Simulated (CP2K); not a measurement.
# CrO3 (chromic anhydride) at B3LYP/6-31G(d) (spherical functions), part 2 of 2

CP2K 2026.2. Earlier steps stand in the parts before.

### 3 The distorted shape

Input file job.inp:

```
&FORCE_EVAL
    METHOD Quickstep
    &DFT
        BASIS_SET_FILE_NAME ./6_31gs.basis
        POTENTIAL_FILE_NAME POTENTIAL
        CHARGE 0
        MULTIPLICITY 1
        # Quickstep
        &QS
            METHOD GAPW
            EPS_DEFAULT 1.0E-10
        &END
        &MGRID
            CUTOFF 280
            REL_CUTOFF 50
            NGRIDS 4
        &END
        # isolated system
        &POISSON
            PERIODIC NONE
            POISSON_SOLVER MULTIPOLE
        &END
        &SCF
            SCF_GUESS ATOMIC
            EPS_SCF 1.0E-06
            MAX_SCF 40
            &OT ON
                MINIMIZER DIIS
                PRECONDITIONER FULL_ALL
            &END
            &OUTER_SCF
                EPS_SCF 1.0E-06
                MAX_SCF 10
            &END
        &END
        # functional
        &XC
            &XC_FUNCTIONAL
                &HYB_GGA_XC_B3LYP
                &END
            &END
            # exact exchange
            &HF
                FRACTION 0.2
                &SCREENING
                    EPS_SCHWARZ 1.0E-10
                    SCREEN_ON_INITIAL_P F
                &END
                &INTERACTION_POTENTIAL
                    POTENTIAL_TYPE COULOMB
                &END
                &MEMORY
                    MAX_MEMORY 1050
                &END
            &END
        &END
        &PRINT
            &MOMENTS
                PERIODIC F
                REFERENCE COM
                MAX_MOMENT 1
            &END
            &MO_CUBES
                NLUMO 1
                NHOMO -1
                WRITE_CUBE F
            &END
            &LOWDIN ON
            &END
            &HIRSHFELD OFF
            &END
        &END
    &END
    &SUBSYS
        # box in angstrom
        &CELL
            ABC [angstrom] 9.8 8.6 9.1
            PERIODIC NONE
        &END
        &COORD
            UNIT bohr
            O     -2.5390417    -1.3256504     1.6837214
            Cr     0.0675577     0.3674006     0.3154331
            O      2.6626052    -1.0400675     0.3885466
            O     -0.5311264     1.7774953    -2.2092221
        &END
        &TOPOLOGY
            &CENTER_COORDINATES
            &END
        &END
        &KIND O
            BASIS_SET 6-31Gs
            POTENTIAL ALL
            LEBEDEV_GRID 194
            RADIAL_GRID 100
        &END
        &KIND Cr
            BASIS_SET 6-31Gs
            POTENTIAL ALL
            LEBEDEV_GRID 194
            RADIAL_GRID 100
        &END
    &END
&END

&GLOBAL
    PROJECT job
    RUN_TYPE ENERGY
    PRINT_LEVEL MEDIUM
&END
```

On the command line:

```
$ OMP_NUM_THREADS=1 cp2k.psmp -i job.inp > job.out 2>&1
```

Log:

```text
CP2K| version string:                                       CP2K version 2026.2
 CP2K| Input file name                                                   job.inp

 GLOBAL| Basis set file name                                      ./6_31gs.basis
 GLOBAL| Potential file name                                           POTENTIAL
 GLOBAL| Coordinate file name                                      __STD_INPUT__
 GLOBAL| Method name                                                        CP2K
 GLOBAL| Project name                                                        job
 GLOBAL| Run type                                                         ENERGY
 GLOBAL| FFT library                                                       FFTW3
 GLOBAL| Diagonalization library                                       ScaLAPACK
 GLOBAL| Global print level                                               MEDIUM
 GLOBAL| Total number of message passing processes                             1
 GLOBAL| Number of threads for this process                                    1
 GLOBAL| CPU model name                                                  UNKNOWN

 CELL| Volume [angstrom^3]:                                           766.948000
 CELL| Vector a [angstrom]:       9.800     0.000     0.000   |a| =     9.800000
 CELL| Vector b [angstrom]:       0.000     8.600     0.000   |b| =     8.600000
 CELL| Vector c [angstrom]:       0.000     0.000     9.100   |c| =     9.100000
 CELL| Angle (b,c), alpha [degree]:                                    90.000000
 CELL| Angle (a,c), beta  [degree]:                                    90.000000
 CELL| Angle (a,b), gamma [degree]:                                    90.000000
 CELL| Numerically orthorhombic:                                             YES
 CELL| Periodicity                                                          NONE

 GENERATE|  Preliminary Number of Bonds generated:                             0
 GENERATE|  Achieved consistency in connectivity generation.

 PW_GRID| Information for grid number                                          1
 PW_GRID| Cutoff [a.u.]                                                     33.2
 PW_GRID| spherical cutoff:                                                   NO
 PW_GRID|   Bounds   1              0      49                Points:          50
 PW_GRID|   Bounds   2              0      49                Points:          50
 PW_GRID|   Bounds   3              0      49                Points:          50
 PW_GRID| Volume element (a.u.^3)  0.4140E-01     Volume (a.u.^3)      5175.6217
 PW_GRID| Grid span                                                    HALFSPACE

 DFT| Spin restricted Kohn-Sham (RKS) calculation                            RKS
 DFT| Multiplicity                                                             1
 DFT| Number of spin states                                                    1
 DFT| Charge                                                                   0
 DFT| Self-interaction correction (SIC)                                       NO
 DFT| Cutoffs: density                                              1.000000E-10
 DFT|          gradient                                             1.000000E-10
 DFT|          tau                                                  1.000000E-10
 DFT|          cutoff_smoothing_range                               0.000000E+00
 DFT| XC density smoothing                                                  NONE
 DFT| XC derivatives                                                          PW

 FUNCTIONAL| HYB_GGA_XC_B3LYP:
 FUNCTIONAL| {scale=1.000, spin-unpolarized}

[... 194 lines left out ...]
  Step     Update method      Time    Convergence         Total energy    Change
[... 6 lines left out ...]
  Decoupling Energy:                                               0.0015634708
[... 5 lines left out ...]
  Decoupling Energy:                                               0.0007784458
[... 5 lines left out ...]
  Decoupling Energy:                                               0.0005022749
[... 5 lines left out ...]
  Decoupling Energy:                                               0.0005300455
[... 5 lines left out ...]
  Decoupling Energy:                                               0.0004579882
[... 5 lines left out ...]
  Decoupling Energy:                                               0.0003811570
[... 5 lines left out ...]
  Decoupling Energy:                                               0.0003369982
[... 5 lines left out ...]
  Decoupling Energy:                                               0.0003073411
[... 5 lines left out ...]
  Decoupling Energy:                                               0.0003055900
[... 5 lines left out ...]
  Decoupling Energy:                                               0.0002907643
[... 5 lines left out ...]
  Decoupling Energy:                                               0.0002860206
[... 5 lines left out ...]
  Decoupling Energy:                                               0.0002760559
[... 5 lines left out ...]
  Decoupling Energy:                                               0.0002683127
[... 16 lines left out ...]
  Hartree energy:                                             109.40496714664384
[... 6 lines left out ...]
  Total energy:                                             -1269.62980043290349
[... 16 lines left out ...]
  Decoupling Energy:                                               0.0002676656
[... 5 lines left out ...]
  Decoupling Energy:                                               0.0003204565
[... 5 lines left out ...]
  Decoupling Energy:                                               0.0003742636
[... 5 lines left out ...]
  Decoupling Energy:                                               0.0016644959
[... 5 lines left out ...]
  Decoupling Energy:                                               0.0002314923
[... 5 lines left out ...]
  Decoupling Energy:                                               0.0003899656
[... 5 lines left out ...]
  Decoupling Energy:                                               0.0004359265
[... 5 lines left out ...]
  Decoupling Energy:                                               0.0005214482
[... 5 lines left out ...]
  Decoupling Energy:                                               0.0005350821
[... 5 lines left out ...]
  Decoupling Energy:                                               0.0004548306
[... 5 lines left out ...]
  Decoupling Energy:                                               0.0006205329
[... 5 lines left out ...]
  Decoupling Energy:                                               0.0006174763
[... 5 lines left out ...]
  Decoupling Energy:                                               0.0006476532
[... 5 lines left out ...]
  Decoupling Energy:                                               0.0006273573
[... 15 lines left out ...]
  Exchange-correlation energy:                                -17.33320251878672
[... 7 lines left out ...]
  outer SCF iter =    2 RMS gradient =   0.33E-04 energy =      -1270.0095064222
[... 16 lines left out ...]
  Decoupling Energy:                                               0.0006278284
[... 1 line left out ...]
  Decoupling Energy:                                               0.0006270052
     3 OT DIIS     0.15E+00    1.3     0.00001042     -1270.0095065342 -2.16E-07
  Decoupling Energy:                                               0.0006271357
     4 OT DIIS     0.15E+00    1.3     0.00000924     -1270.0095065549 -2.07E-08
  Decoupling Energy:                                               0.0006270652
     5 OT DIIS     0.15E+00    1.3     0.00000294     -1270.0095066752 -1.20E-07
  Decoupling Energy:                                               0.0006270800
     6 OT DIIS     0.15E+00    1.3     0.00000131     -1270.0095067136 -3.84E-08
  Decoupling Energy:                                               0.0006270774
     7 OT DIIS     0.15E+00    1.3     0.00000035     -1270.0095069277 -2.14E-07

  *** SCF run converged in     7 steps ***

  Electronic density on regular grids:        -32.7824056942       15.2175943058
  Core density on regular grids:               48.0000000000        0.0000000000
  Hard and soft densities (Lebedev):          -69.1107953271      -53.8931363078
  Total Rho_soft + Rho1_hard - Rho1_soft      -48.0000647135
  Total charge density (r-space):              -0.0000647135
  Total Rho_soft + Rho0_soft (g-space):        -0.0000650342

  Overlap energy of the core charge distribution:               0.00000000428105
  Self energy of the core charge distribution:               -657.88333382348071
  Core Hamiltonian energy:                                   -648.94552453555423
  Hartree energy:                                             109.89918322050220
  Exchange-correlation energy:                                -17.33313250276165
  Hartree-Fock Exchange energy:                               -14.27305280110749

  GAPW| Exc from hard and soft atomic rho1:                   -42.42677776033381
  GAPW| local Eh = 1 center integrals:                          0.95313127073384

  Total energy:                                             -1270.00950692772085

  outer SCF iter =    3 RMS gradient =   0.35E-06 energy =      -1270.0095069277
  outer SCF loop converged in   3 iterations or   87 steps

 !-----------------------------------------------------------------------------!
                     Mulliken Population Analysis

 #  Atom  Element  Kind  Atomic population                           Net charge
       1     O        1          8.473605                             -0.473605
       2     Cr       2         22.685693                              1.314307
       3     O        1          8.420219                             -0.420219
       4     O        1          8.420483                             -0.420483
 # Total charge                             48.000000                 -0.000000

 !-----------------------------------------------------------------------------!

 LOWDIN POPULATION ANALYSIS

 #  Atom  Element  Kind  Atomic population                           Net charge
       1     O        1          8.307736                             -0.307736
       2     Cr       2         23.301091                              0.698909
       3     O        1          8.195506                             -0.195506
       4     O        1          8.195666                             -0.195666
 # Total charge                             48.000000                 -0.000000

 ELECTRIC/MAGNETIC MOMENTS
  Reference Point [Bohr]              9.16779434      7.99682734      9.00311343
  Charges
    Electronic=    -48.00000000    Core=    48.00000000    Total=    -0.00000000
  Dipoles are based on the traditional operator.
  Dipole moment [Debye]
    X=  0.1204761E+01 Y=  0.2575671E+01 Z=  0.1300935E+01  Total=      3.1269732

  Eigenvalues of the occupied subspace spin            1
 ---------------------------------------------
    -215.94647460    -24.95117871    -21.24360729    -21.24237701
     -21.24078091    -19.22462738    -19.22456089    -19.19250116
      -3.06360314     -2.02008699     -2.00763582     -1.99860688
      -0.97319443     -0.95723356     -0.90642880     -0.46758571
      -0.46111029     -0.44044586     -0.41987926     -0.41682934
      -0.35523716     -0.35327593     -0.33172690     -0.30713410
 Fermi Energy [eV] :   -8.357544

  Using OT eigensolver for additional unoccupied orbitals spin            1
  Lowest Eigenvalues of the unoccupied subspace spin            1
 -----------------------------------------------------
 OT| Eigensolver reached convergence in 99 iterations
      -0.20556221

 HOMO - LUMO gap [eV] :    2.763912

 ENERGY| Total FORCE_EVAL ( QS ) energy [hartree]          -1270.009506927720849

 MEMORY| Estimated peak process memory [MiB]                                 515

 -------------------------------------------------------------------------------
 ----                             MULTIGRID INFO                            ----
 -------------------------------------------------------------------------------
 count for grid        1:          12490          cutoff [a.u.]          140.00
 count for grid        2:           1206          cutoff [a.u.]           46.67
 count for grid        3:            224          cutoff [a.u.]           15.56
 count for grid        4:             84          cutoff [a.u.]            5.19
 total gridlevel count  :          14004

 -------------------------------------------------------------------------------
 -                                                                             -
 -                                T I M I N G                                  -
 -                                                                             -
 -------------------------------------------------------------------------------
 SUBROUTINE                       CALLS  ASD         SELF TIME        TOTAL TIME
                                MAXIMUM       AVERAGE  MAXIMUM  AVERAGE  MAXIMUM
 CP2K                                 1  1.0    0.013    0.013  122.627  122.627
 qs_energies                          1  2.0    0.000    0.000  122.361  122.361
 scf_env_do_scf                       1  3.0    0.000    0.000  121.803  121.803
 qs_ks_update_qs_env                 90  5.0    0.001    0.001  115.529  115.529
 rebuild_ks_matrix                   87  6.0    0.000    0.000  115.525  115.525
 qs_ks_build_kohn_sham_matrix        87  7.0    0.012    0.012  115.525  115.525
 scf_env_do_scf_inner_loop           87  4.0    0.008    0.008  112.794  112.794
 qs_vxc_create                       87  8.0    0.001    0.001   61.963   61.963
 xc_vxc_pw_create                    87  9.0    0.348    0.348   61.962   61.962
 xc_functional_eval                 783 10.1    0.005    0.005   53.614   53.614
 libxc_lda_eval                     783 11.1   53.598   53.598   53.610   53.610
 xc_rho_set_and_dset_create          87 10.0    0.244    0.244   52.170   52.170
 calculate_vxc_atom                  87  8.0    2.050    2.050   31.854   31.854
 fft_wrap_pw1pw2                   1571 10.3    0.024    0.024   24.359   24.359
 fft_wrap_pw1pw2_140               1046 11.7    0.149    0.149   23.596   23.596
 -------------------------------------------------------------------------------

 -------------------------------------------------------------------------------
```

Wall time 2.1 min (1 thread of Arm Neoverse V1, shared host); peak memory 0.5 GiB.

### 4 Outcome

What follows sums up all 2 parts.

Level: B3LYP/6-31G* (spherical functions).

```
                                                          quantity           value
                                         first shape: total energy  -1270.04341 Eh
                                        first shape: dipole moment          2.83 D
                                          first shape: HOMO energy        -8.78 eV
                                          first shape: LUMO energy        -5.28 eV
                                        first shape: HOMO–LUMO gap         3.50 eV
                                     distorted shape: total energy  -1270.00951 Eh
                                    distorted shape: dipole moment          3.13 D
                                      distorted shape: HOMO energy        -8.36 eV
                                      distorted shape: LUMO energy        -5.59 eV
                                    distorted shape: HOMO–LUMO gap         2.76 eV
energy change with the O1–Cr2 bond stretched from 1.563 to 1.797 Å        0.922 eV
```

With the O1–Cr2 bond stretched from 1.563 to 1.797 Å the energy rises by 0.92 eV (21.3 kcal/mol). The first shape isn't relaxed at this level, so the change isn't measured from a minimum.
